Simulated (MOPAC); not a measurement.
# CH3ClGa (SMILES [CH3][Ga][Cl]): PM6-D3

Aim: the adiabatic ionisation energy of CH3ClGa at PM6-D3, from 2 runs. 

The calculation is run with MOPAC 23.2.5.

23 further runs of the same task are left out: 1 that didn't finish, 22 set aside as unsound or not needed.

**1. The structure to begin with**

CH3ClGa: 6 atoms, total charge 0, spin state doublet. SMILES: `[CH3][Ga][Cl]`. All atoms were displaced at random from a relaxed shape. The run starts from this shape.

Bond lengths: C1–Ga2 2.000 Å, Ga2–Cl3 2.163 Å, C1–H4 1.092 Å, C1–H5 1.075 Å, C1–H6 1.078 Å. Angles: C1–Ga2–Cl3 115.7°, Ga2–C1–H4 105.6°, Ga2–C1–H5 106.2°, Ga2–C1–H6 113.0°, H4–C1–H5 109.6°, H4–C1–H6 111.2°, H5–C1–H6 111.0°.

**2. A structure relaxation at PM6-D3**

Contents of run.mop:

```
PM6-D3 DOUBLET PRECISE DISP GRADIENTS GNORM=0.05 EF CYCLES=300 AUX(PRECISION=9) THREADS=1
job CH3ClGa

C     -0.439735     0.482349    -0.327647
Ga     0.367683    -0.392693     1.278988
Cl     1.770816    -1.987514     0.871266
H     -0.939062    -0.317897    -0.878079
H      0.382067     0.861513    -0.907662
H     -1.130436     1.270587    -0.074770
```

Command:

```console
mopac run.mop
```

run.out:

```text
MOPAC v23.2.5
PM6-D3 CALCULATION RESULTS
[...]
 *  GNORM      - EXIT WHEN GRADIENT NORM DROPS BELOW 0.050
[...]
           Empirical Formula: C H3 Ga Cl  =     6 atoms
      MOLECULAR POINT GROUP   :   Cs
[...]
 CYCLE:     1 TIME:   0.008 TIME LEFT:  2.00D  GRAD.:    36.236 HEAT: -12.29530
[...]
 CYCLE:    18 TIME:   0.008 TIME LEFT:  2.00D  GRAD.:     0.045 HEAT: -13.46363
[...]
     SCF FIELD WAS ACHIEVED
[...]
                              SUM =        -13.46363 KCAL/MOL = FINAL HEAT OF FORMATION
          TOTAL ENERGY            =       -477.88167 EV
          ELECTRONIC ENERGY       =      -1053.81056 EV
          CORE-CORE REPULSION     =        575.92889 EV
          COSMO AREA              =        108.12 SQUARE ANGSTROMS
          COSMO VOLUME            =         92.73 CUBIC ANGSTROMS
          GRADIENT NORM           =          0.04451          =       0.01817 PER ATOM
          IONIZATION POTENTIAL    =          9.066091 EV
          ALPHA SOMO LUMO (EV)    =         -9.066 -0.407
          BETA  SOMO LUMO (EV)    =        -11.193 -1.708
          NO. OF ALPHA ELECTRONS  =          9
          NO. OF BETA  ELECTRONS  =          8
          MOLECULAR WEIGHT        =        120.2227         POINT GROUP:  Cs
[...]
                             CARTESIAN COORDINATES
   1    C       -0.462622177     0.503612437    -0.302007610
   2   Ga        0.386012591    -0.411304686     1.211298780
   3   Cl        1.790853305    -2.011830748     0.947580138
   4    H       -1.023273057    -0.221586205    -0.914547438
   5    H        0.306128616     0.971616675    -0.938751734
   6    H       -1.162581422     1.289799909     0.014706405
           Empirical Formula: C H3 Ga Cl  =     6 atoms
      MOLECULAR POINT GROUP   :   Cs
[...]
              NET ATOMIC CHARGES AND DIPOLE CONTRIBUTIONS
  ATOM NO.   TYPE          CHARGE      No. of ELECS.   s-Pop       p-Pop       d-Pop
    1          C          -0.576089        4.5761     1.09868     3.47741
    2         Ga           0.277599        2.7224     1.51153     1.21087
    3         Cl          -0.241868        7.2419     1.99404     5.24583     0.00200
    4          H           0.181061        0.8189     0.81894
    5          H           0.181064        0.8189     0.81894
    6          H           0.178233        0.8218     0.82177
 DIPOLE           X         Y         Z       TOTAL
 POINT-CHG.    -1.905     2.152    -0.249     2.884
 HYBRID         0.201    -0.247    -0.637     0.712
 SUM           -1.704     1.905    -0.886     2.705
[...]
                    (S**2)  =    0.758140
[...]
 * JOB ENDED NORMALLY *
[...]
```

It took 0.1 s on 1 thread of Arm Neoverse V2, shared host.

Step by step:

```csv
step,energy from the first frame kept (eV),largest force (eV/Å)
0,0.0000,1.2132
1,-0.0189,0.9531
2,-0.0319,0.4233
3,-0.0346,0.3616
4,-0.0372,0.0953
5,-0.0385,0.0967
6,-0.0410,0.1784
7,-0.0427,0.1420
8,-0.0464,0.1374
9,-0.0482,0.1575
10,-0.0504,0.0664
11,-0.0506,0.0398
12,-0.0506,0.0195
13,-0.0507,0.0082
14,-0.0507,0.0034
15,-0.0507,0.0023
16,-0.0507,0.0020
17,-0.0507,0.0011
```

After the run. Bond lengths: C1–Ga2 1.961 Å, Ga2–Cl3 2.146 Å, C1–H4 1.102 Å, C1–H5 1.102 Å, C1–H6 1.099 Å. Angles: C1–Ga2–Cl3 122.4°, Ga2–C1–H4 110.0°, Ga2–C1–H5 110.0°, Ga2–C1–H6 112.8°, H4–C1–H5 108.2°, H4–C1–H6 107.9°, H5–C1–H6 107.9°.

**3. The singlet cation: a geometry optimisation at PM6-D3**

Contents of ch3clga.mop:

```
CYCLES=300 GNORM=0.05 DISP CHARGE=1 PM6-D3 AUX(PRECISION=6) T=10M THREADS=1


C     -0.462622 1     0.503612 1    -0.302008 1
Ga     0.386013 1    -0.411305 1     1.211299 1
Cl     1.790853 1    -2.011831 1     0.947580 1
H     -1.023273 1    -0.221586 1    -0.914547 1
H      0.306129 1     0.971617 1    -0.938752 1
H     -1.162581 1     1.289800 1     0.014706 1
```

Command:

```console
mopac ch3clga.mop
```

ch3clga.out:

```text
MOPAC v23.2.5
PM6-D3 CALCULATION RESULTS
[...]
 *  GNORM      - EXIT WHEN GRADIENT NORM DROPS BELOW 0.050
[...]
           Empirical Formula: C H3 Ga Cl  =     6 atoms
      MOLECULAR POINT GROUP   :   Cs
[...]
 CYCLE:     1 TIME:   0.008 TIME LEFT: 10.00M  GRAD.:    90.591 HEAT:  189.9286
[...]
 CYCLE:    28 TIME:   0.008 TIME LEFT: 10.00M  GRAD.:     0.028 HEAT:  169.3618
[...]
     SCF FIELD WAS ACHIEVED
[...]
                              SUM =        169.36177 KCAL/MOL = FINAL HEAT OF FORMATION
          TOTAL ENERGY            =       -469.95887 EV
          ELECTRONIC ENERGY       =      -1038.91291 EV
          CORE-CORE REPULSION     =        568.95404 EV
          COSMO AREA              =        106.12 SQUARE ANGSTROMS
          COSMO VOLUME            =         89.45 CUBIC ANGSTROMS
          GRADIENT NORM           =          0.02811          =       0.01148 PER ATOM
          IONIZATION POTENTIAL    =         17.424771 EV
          HOMO LUMO ENERGIES (EV) =        -17.425 -6.953
          NO. OF FILLED LEVELS    =          8
          MOLECULAR WEIGHT        =        120.2227         POINT GROUP:  C3v
[...]
                             CARTESIAN COORDINATES
   1    C       -0.615660528     0.684046926    -0.112220454
   2   Ga        0.545256954    -0.608398630     0.648741269
   3   Cl        1.782335143    -1.988503612     1.458950267
   4    H       -1.396851236     0.218578138    -0.766146881
   5    H       -0.066752786     1.424777120    -0.748281498
   6    H       -1.161885883     1.274664795     0.667138522
           Empirical Formula: C H3 Ga Cl  =     6 atoms
      MOLECULAR POINT GROUP   :   C3v
[...]
              NET ATOMIC CHARGES AND DIPOLE CONTRIBUTIONS
  ATOM NO.   TYPE          CHARGE      No. of ELECS.   s-Pop       p-Pop       d-Pop
    1          C          -0.472124        4.4721     1.09849     3.37364
    2         Ga           0.565730        2.4343     1.31993     1.11433
    3         Cl           0.191081        6.8089     1.99467     4.81135     0.00290
    4          H           0.238410        0.7616     0.76159
    5          H           0.238444        0.7616     0.76156
    6          H           0.238459        0.7615     0.76154
 DIPOLE           X         Y         Z       TOTAL
 POINT-CHG.    -2.136     2.378    -1.400     3.490
 HYBRID         0.485    -0.539     0.318     0.792
 SUM           -1.651     1.839    -1.082     2.698
[...]
 * JOB ENDED NORMALLY *
[...]
```

It took 0.1 s on 1 thread of Arm Neoverse V2, shared host.

The path in brief:

```csv
step,energy from the first frame kept (eV),largest force (eV/Å)
0,0.0000,2.9851
2,-0.2733,2.7550
4,-0.4402,0.8712
6,-0.6141,0.6033
8,-0.7642,0.8342
10,-0.8530,0.4295
12,-0.8819,0.2887
14,-0.8901,0.1407
16,-0.8915,0.0358
18,-0.8916,0.0158
20,-0.8917,0.0167
22,-0.8918,0.0127
24,-0.8918,0.0103
26,-0.8919,0.0013
27,-0.8919,0.0008
```

After the run. Bond lengths: C1–Ga2 1.897 Å, Ga2–Cl3 2.023 Å, C1–H4 1.120 Å, C1–H5 1.120 Å, C1–H6 1.120 Å. Angles: C1–Ga2–Cl3 179.9°, Ga2–C1–H4 112.2°, Ga2–C1–H5 112.2°, Ga2–C1–H6 112.3°, H4–C1–H5 106.6°, H4–C1–H6 106.6°, H5–C1–H6 106.6°.

**4. What came out**

At PM6-D3:

| quantity | value |
| --- | --- |
| run 1, PM6-D3: total energy at the end | -17.56183 Eh |
| run 1, PM6-D3: dipole moment | 2.71 D |
| run 1, PM6-D3: HOMO energy (over α and β) | -9.07 eV |
| run 1, PM6-D3: LUMO energy (over α and β) | -1.71 eV |
| run 1, PM6-D3: dispersion energy | -2.15 kJ/mol |
| run 1, PM6-D3: heat of formation | -13.5 kcal/mol |
| run 1, PM6-D3: ⟨S²⟩ | 0.758 |
| singlet cation: total energy at the end | -17.27067 Eh |
| singlet cation: HOMO energy | -17.43 eV |
| singlet cation: LUMO energy | -6.95 eV |
| singlet cation: HOMO–LUMO gap | 10.47 eV |
| singlet cation: dispersion energy | -1.65 kJ/mol |
| singlet cation: heat of formation | 169.4 kcal/mol |
| adiabatic ionisation energy (to the singlet cation, no zero-point term) | 7.928 eV |

The adiabatic ionisation energy (to the singlet cation, no zero-point term) is 7.93 eV (765 kJ/mol). The optimisation (run 1, PM6-D3) took 17 steps and changed the energy by -0.051 eV. The optimisation (singlet cation) took 27 steps and changed the energy by -0.892 eV.
